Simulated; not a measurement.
**TaOF: a trial structure relaxed**

Where does this trial cell of TaOF go when cell and atoms are let free?

Program: an electronic-structure code. Level of theory: DFT PBE, scalar-relativistic, plane waves, PAW. These are calculated values, not measurements.

## (1) The structure to begin with

The structure is tetragonal, space group P4_2/mmc (No. 131). The conventional cell has a = 3.291 Å, b = 3.291 Å, c = 6.373 Å, α = 90.00°, β = 90.00°, γ = 90.00°. Ta (site symmetry mmm) is surrounded by 2 F at 1.65 Å. Around O (site symmetry -4m2) lie 4 F at 2.29 Å. F (site symmetry mmm) has 2 Ta at 1.65 Å as nearest neighbours.

Structure file:

```
Ta O F
1.0
     3.29114    0.00000    0.00000
     0.00000    3.29114    0.00000
     0.00000    0.00000    6.37259
Ta O F
2 2 2
Cartesian
  1.6456 1.6456 0.0000
  1.6456 1.6456 3.1863
  0.0000 0.0000 4.7794
  0.0000 0.0000 1.5931
  1.6456 0.0000 3.1863
  0.0000 1.6456 0.0000
```

Recipe of the guess: species swapped into a database cell of GdCoC (P4_2/mmc, No. 131), with O on the Gd sites, Ta on the Co sites and F on the C sites. The dimensions are guesses.

## (2) Probe: one point on a coarse mesh

input.yaml reads:

```yaml
crystal:
  lattice:
    - [3.2911418, 0.0, 0.0]
    - [0.0, 3.2911418, 0.0]
    - [0.0, 0.0, 6.37259206]
  atoms:
    - { symbol: Ta, position: [0.5, 0.5, 0.0] }
    - { symbol: Ta, position: [0.5, 0.5, 0.5] }
    - { symbol: O, position: [0.0, 0.0, 0.75] }
    - { symbol: O, position: [0.0, 0.0, 0.25] }
    - { symbol: F, position: [0.5, 0.0, 0.5] }
    - { symbol: F, position: [0.0, 0.5, 0.0] }
basis:
  ecutwfc: 420
kpoints:
  mp_grid: { grid: [6, 6, 4] }
hamiltonian:
  xc: pbe
scf:
  occupations: { method: gaussian, width: 0.1 }
  lower_state_search: "off"
output:
  forces: true
  stress: true
  eigenvalues: true
```

Command:

```console
> dft run input.yaml --threads 1 --pin off --max-ram 2560MiB --backend cpu --events-out ev --progress --plain --runs-dir out
```

Log, cut to the lines that bear on the results:

```text
[...]
SCF converged after 8 iterations
Free energy (F): -22600.669504 eV
[...]
E sigma→0 (E₀):  -22600.660151 eV
Entropy (-TS):   -0.018705 eV (-3.118 meV/atom)
Fermi energy:    14.165257 eV
[...]
--- Forces (eV/Å), atoms counted from 1 ---
  atom   1  Ta     0.00000000     0.00000000     0.00000000
  atom   2  Ta    -0.00000000    -0.00000000     0.00000000
  atom   3  O     -0.00000000     0.00000000     0.00000000
  atom   4  O     -0.00000000     0.00000000    -0.00000000
  atom   5  F      0.00000000    -0.00000000     0.00000000
  atom   6  F      0.00000000     0.00000000     0.00000000
[...]
--- Stress (GPa, compression-positive) ---
      120.493914       0.000000       0.000000
        0.000000     120.493914       0.000000
        0.000000       0.000000      -3.384430
  P = ⅓ Tr σ = 79.2011 GPa (792.011 kbar)
--- Band table (eV; the first three rows and the last of 30) ---
[...]
```

Run time: 1.9 s. Hardware: 1 thread of Intel Xeon 6975P-C (Granite Rapids), shared host; peak memory 0.4 GiB.

From the probe: pressure 79.2 GPa, largest force 0.00 eV/Å, gap on this mesh none (metal). A guess like this is first relaxed loosely on the coarse mesh.

## (3) Spin check on a coarse mesh

Edit input.yaml of step 2 so:

```diff
@@ -6,4 +6,4 @@
   atoms:
-    - { symbol: Ta, position: [0.5, 0.5, 0.0] }
-    - { symbol: Ta, position: [0.5, 0.5, 0.5] }
+    - { symbol: Ta, position: [0.5, 0.5, 0.0], spin: 1.0 }
+    - { symbol: Ta, position: [0.5, 0.5, 0.5], spin: 1.0 }
     - { symbol: O, position: [0.0, 0.0, 0.75] }
@@ -25 +25,4 @@
   eigenvalues: true
+  populations: true
+magnetization:
+  spin_polarized: true
```

Command:

```console
> dft run input.yaml --threads 1 --pin off --max-ram 2560MiB --backend cpu --events-out ev --progress --plain --runs-dir out
```

Log, cut to the lines that bear on the results:

```text
[...]
SCF converged after 16 iterations
Magnetization: 0.0000 μB (26.0000 up, 26.0000 down)
Absolute magnetization: 0.0000 μB (∫|ρ↑−ρ↓|, with the PAW one-centre terms)
Spin contamination: 0.0000 ħ² per cell (⟨S²⟩ above its minimum at these occupations)
[...]
        0.000000       0.000000      -3.384361
  P = ⅓ Tr σ = 79.2011 GPa (792.011 kbar)
--- Band table (eV; the first three rows and the last of 60) ---
[...]
--- Löwdin populations: 6 sites ---
  site symbol       q [e]    m [muB]
     0     Ta     11.9790     0.0000
     1     Ta     11.9790     0.0000
     2      O      6.8015    -0.0000
     3      O      6.8015    -0.0000
     4      F      7.0731    -0.0000
     5      F      7.0731    -0.0000
  spilling = 0.005632 (of n_electrons = 52.000000)
```

Wall time 6.9 s (1 thread of Intel Xeon 6975P-C (Granite Rapids), shared host); peak memory 0.45 GiB.

Per atom:

```tsv
atom	Löwdin electrons
Ta1	11.98
Ta2	11.98
O3	6.80
O4	6.80
F5	7.07
F6	7.07
```

The Löwdin counts miss 0.29 of the 52 electrons, which the atomic orbitals do not span, so they are no charges.

The same cell is solved with trial moments on Ta. The largest site moment that stays is 0.00 μB and the cell's total 0.00 μB. The workflow keeps spin only above 0.25 μB on a site, so the next run goes without spin.

(Continued in part 2 of 4.)
